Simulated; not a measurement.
# Na4Cu: one candidate of a structure search, part 2 of 2

The task: take a trial cell of Na4Cu to zero force and stress.

DFT PBE, scalar-relativistic, plane waves, PAW. The steps go on from the part before.

## 4. Relaxation on the finer mesh

The end of the coarse run is made exact in the group found at a tolerance of 0.06 Å and reduced to its primitive cell.

input.yaml reads:

```yaml
crystal:
  lattice:
    - [6.3274617145, 0.0, 0.0]
    - [-3.1637308573, 5.4797425862, 0.0]
    - [0.0, 0.0, 5.4107129944]
  atoms:
    - { symbol: Na, position: [0.0, 0.0, 0.0] }
    - { symbol: Na, position: [0.5, 0.0, 0.5] }
    - { symbol: Na, position: [0.0, 0.5, 0.5] }
    - { symbol: Na, position: [0.5, 0.5, 0.5] }
    - { symbol: Cu, position: [0.0, 0.0, 0.5] }
basis:
  ecutwfc: 420
kpoints:
  mp_grid: { grid: [6, 6, 8] }
hamiltonian:
  xc: pbe
scf:
  occupations: { method: gaussian, width: 0.1 }
output:
  forces: true
  stress: true
  eigenvalues: true
relax:
  adjacent_minimum: "off"
  f_tol: 0.01
  max_steps: 80
  cell: { stress_tol: 0.05 }
```

Launch:

```
dft run input.yaml --threads 1 --pin off --max-ram 2560MiB --backend cpu --events-out ev --progress --plain --runs-dir out
```

The log of the run (excerpt; [...] marks lines left out):

```text
Warning: RAYON_NUM_THREADS=1 ignored (pool sized by the plan → 1); use --threads N
[...]
Pseudopotentials: kind: paw
Pseudopotential: Na, paw, valence charge 9, recommended cutoff 420 eV (normal), Na.paw
Pseudopotential: Cu, paw, valence charge 19, recommended cutoff 420 eV (normal), Cu.paw
Functional definition: PBE
[...]
Crystal: 5 atoms, lattice volume = 187.605 Å³
Basis set: ecut = 420 eV, 3643 PW (Γ), exchange–correlation on 90×90×80 points (8 copies of the dense FFT grid, shifted against one another)
Bands: 33, of which v1, the nominal top of the filled ones, is band 28 counted from 1 (27 counted from 0)
Symmetry: 24 space group operations
Space group: P6/mmm (ITA 191), of the structure as read, at distance tolerance 5.7e-5 Å
k-points: 35 of 288
[...]
SCF iter   1: F=—  HF=-12569.271010 eV  |F-HF|=—  |Δ(HF+E_count)|=         —  Δρ=4.58e-3  dr2=4.01e-2  ethr=1.77e-3  ⟨swp⟩=6.1  Hψ=4422  notcnv=0
[...]
        0.013050      -0.000000      -0.000000
        0.000000       0.013050      -0.000000
       -0.000000      -0.000000      -0.011107
  P = ⅓ Tr σ = 0.0050 GPa (0.050 kbar)
--- Band table (eV; the first three rows and the last of 35) ---
[...]
--- Relaxed structure (3 steps of the walk, 3 accepted, 1 SCFs on fresh bases) ---
  F+E_penalty+E_count = -12569.27071715 eV   max|allowed force component| = 1.336e-29 eV/Å   (the final SCF, on the basis selected at the relaxed cell)
  cell:  # Å, volume = 193.5429 Å³
    - [6.407442192099455, 2.923237313348844e-11, 0.0]
    - [-3.2037210960750437, 5.549007711623764, 0.0]
    - [0.0, 0.0, 5.443487627126492]
  atoms:
    - { symbol: Na, position: [2.343516753292837e-37, -9.613764514983019e-36, 0.0] }
    - { symbol: Na, position: [0.49999999999999994, -4.0389678347315804e-28, 0.49999999999999994] }
    - { symbol: Na, position: [0.0, 0.4999999999999999, 0.49999999999999994] }
    - { symbol: Na, position: [0.49999999999999994, 0.49999999999999994, 0.49999999999999994] }
    - { symbol: Cu, position: [-4.807125734049171e-36, -9.550839720439739e-36, 0.49999999999999994] }
```

It took 24 s on 1 thread of INTEL XEON PLATINUM 8581C at 2.10GHz (Emerald Rapids), shared host; peak memory 0.55 GiB.

Step by step:

```csv
step,energy from step 1 (eV/cell),largest force component (eV/Å),pressure (GPa),volume (Å³)
1,0.0000,0.0000,0.28,187.60
2,-0.0027,0.0000,0.19,189.40
3,-0.0054,0.0000,0.01,193.54
4,-0.0056,0.0000,0.00,193.54
```

Step 1 is the start. Step 4 repeats the geometry before it on a plane-wave basis chosen anew for that cell, so its energy need not be comparable with the rows above.

|  | before | after | change |
| --- | --- | --- | --- |
| a (Å) | 6.327 | 6.407 | +1.3 % |
| b (Å) | 6.327 | 6.407 | +1.3 % |
| c (Å) | 5.411 | 5.443 | +0.6 % |
| volume (Å³/atom) | 37.52 | 38.71 | +3.2 % |
| shortest distance (Å) | 2.705 | 2.722 | +0.6 % |
| space group (0.01 Å) | P6/mmm | P6/mmm | same |

Forces and stress were held to the start's 24 operations: a distortion of lower symmetry was not tested.

## 5. Changing settings: xc r2scan, ecutwfc left out

input.yaml reads:

```yaml
crystal:
  lattice:
    - [6.4074421921, 0.0, 0.0]
    - [-3.2037210961, 5.5490077116, 0.0]
    - [0.0, 0.0, 5.4434876271]
  atoms:
    - { symbol: Na, position: [0.0, 0.0, 0.0] }
    - { symbol: Na, position: [0.5, 0.0, 0.5] }
    - { symbol: Na, position: [0.0, 0.5, 0.5] }
    - { symbol: Na, position: [0.5, 0.5, 0.5] }
    - { symbol: Cu, position: [0.0, 0.0, 0.5] }
kpoints:
  mp_grid: { grid: [6, 6, 8] }
hamiltonian:
  xc: r2scan
scf:
  occupations: { method: gaussian, width: 0.1 }
output:
  forces: true
  eigenvalues: true
  stress: true
```

Launch:

```
dft run input.yaml --threads 1 --pin off --max-ram 2560MiB --backend cpu --events-out ev --progress --plain --runs-dir out
```

The log of the run (excerpt; [...] marks lines left out):

```text
Warning: RAYON_NUM_THREADS=1 ignored (pool sized by the plan → 1); use --threads N
[...]
Pseudopotentials: kind: paw
Pseudopotential: Na, paw, valence charge 9, recommended cutoff 500 eV (meta_gga), Na.paw
Pseudopotential: Cu, paw, valence charge 19, recommended cutoff 500 eV (meta_gga), Cu.paw
Functional definition: r2SCAN
[...]
Crystal: 5 atoms, lattice volume = 193.543 Å³
Basis set: ecut = 500 eV, 4933 PW (Γ), exchange–correlation on 192×192×160 points (64 copies of the dense FFT grid, shifted against one another)
Bands: 33, of which v1, the nominal top of the filled ones, is band 28 counted from 1 (27 counted from 0)
Symmetry: 24 space group operations
Space group: P6/mmm (ITA 191), of the structure as read, at distance tolerance 5.8e-5 Å
k-points: 35 of 288
[...]
SCF iter   1: F=—  HF=-12583.885244 eV  |F-HF|=—  |Δ(HF+E_count)|=         —  Δρ=1.71e-2  dr2=4.03e-1  dr2_τ=3.24e-3  ethr=1.77e-3  ⟨swp⟩=6.0  Hψ=4393  notcnv=0
[...]
SCF iter   9: F=-12583.824243 eV  HF=-12583.824243 eV  |F-HF|=2.38e-8  |Δ(HF+E_count)|=   9.09e-7  Δρ=5.80e-6  dr2=6.46e-8  dr2_τ=8.81e-10  ethr=1.82e-10  ⟨swp⟩=7.4  Hψ=5494  notcnv=0
[...]
SCF converged after 9 iterations
Free energy (F): -12583.824243 eV
[...]
E sigma→0 (E₀):  -12583.819705 eV
Entropy (-TS):   -0.009077 eV (-1.815 meV/atom)
Fermi energy:    1.710970 eV
[...]
--- Forces (eV/Å), atoms counted from 1 ---
  atom   1  Na    -0.00000000    -0.00000000     0.00000000
  atom   2  Na    -0.00000000    -0.00000000     0.00000000
  atom   3  Na    -0.00000000     0.00000000     0.00000000
  atom   4  Na    -0.00000000    -0.00000000     0.00000000
  atom   5  Cu    -0.00000000     0.00000000     0.00000000
[...]
--- Stress (GPa, compression-positive) ---
       -0.095425       0.000000       0.000000
        0.000000      -0.095425       0.000000
        0.000000       0.000000      -0.276870
  P = ⅓ Tr σ = -0.1559 GPa (-1.559 kbar)
--- Band table (eV; the first three rows and the last of 35) ---
[...]
```

It took 16 s on 1 thread of INTEL XEON PLATINUM 8581C at 2.10GHz (Emerald Rapids), shared host; peak memory 0.94 GiB.

| run | ending | energy change | pressure (GPa) | gap (eV) | force (eV/Å) | cycles | time |
| --- | --- | --- | --- | --- | --- | --- | --- |
| step 4 | converged | - | 0.0 | 0.00 | 0.00 | - | 24 s |
| variant | converged | not comparable | -0.2 | 0.00 | 0.00 | 9 | 16 s |


## 6. Outcome

This closing draws on all 2 parts. Changes of volume or cell count from the first structure of part 1.

```
                              quantity                                                                       value
symmetry at the end (tolerance 0.05 Å)                                                space group P6/mmm (No. 191)
                     conventional cell  a = 6.407 Å, b = 6.407 Å, c = 5.443 Å, α = 90.00°, β = 90.00°, γ = 120.00°
                                volume                                                               38.71 Å³/atom
              energy over the elements                                                               +0.31 eV/atom
                       gap on the mesh                                                                none (metal)
```

**Reading.** The symmetry goes from space group P6mm (No. 183) to space group P6/mmm (No. 191), and the volume per atom grows by 102.0 % from the first guess. The formation energy is positive, so the separate elements lie lower. No finished test with a distortion of lower symmetry is shown, so the end may be a saddle point.
